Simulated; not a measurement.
# Si₂GeH (doublet): geometry optimisation

Computed with an electronic-structure code, Gaussian basis. Level: UKS PBE0/def2-TZVP.

**1. The system as given**

4 atoms, charge 0, spin multiplicity 2.

Atoms are counted from 1 here; the program's logs count them from 0.

Bond lengths: Si1–Ge2 2.272 Å, Ge2–Si3 2.272 Å, Si3–H4 1.495 Å. Angles: Si1–Ge2–Si3 92.6°, Ge2–Si3–H4 112.4°.

As a file:

```xyz
4

Si   -1.5066   -1.1343   -0.0126
Ge   -0.1311    0.6742    0.0089
Si    1.7384   -0.6164   -0.0104
H     2.9922    0.1982   -0.0016
```

The start was built by rule and, where that kept it together, relaxed with GFN2-xTB. Sticks and bond lists go by distance. No spin-orbit coupling is included. 

**2. Relaxation**

Contents of in.yaml:

```yaml
crystal:
  periodic: [false, false, false]
  atoms:
    - {symbol: Si, position_ang: [-1.506630, -1.134295, -0.012551]}
    - {symbol: Ge, position_ang: [-0.131123, 0.674155, 0.008899]}
    - {symbol: Si, position_ang: [1.738382, -0.616445, -0.010406]}
    - {symbol: H, position_ang: [2.992165, 0.198236, -0.001632]}
basis:
  gaussian: {orbitals: def2-TZVP}
magnetization: {spin_polarized: true, initial_magnetization: 1}
hamiltonian: {xc: pbe0}
relax: {f_tol: 0.004, max_steps: 80}
```

Run with:

```bash
$ dft run in.yaml --threads 1 --pin off --events-out ev --progress --plain --max-ram 2176MiB
```

What time and memory should one allow on 1 thread of Intel Xeon Platinum 8375C at 2.90GHz, shared host?

About 1.7 min, with a peak of 0.57 GiB.
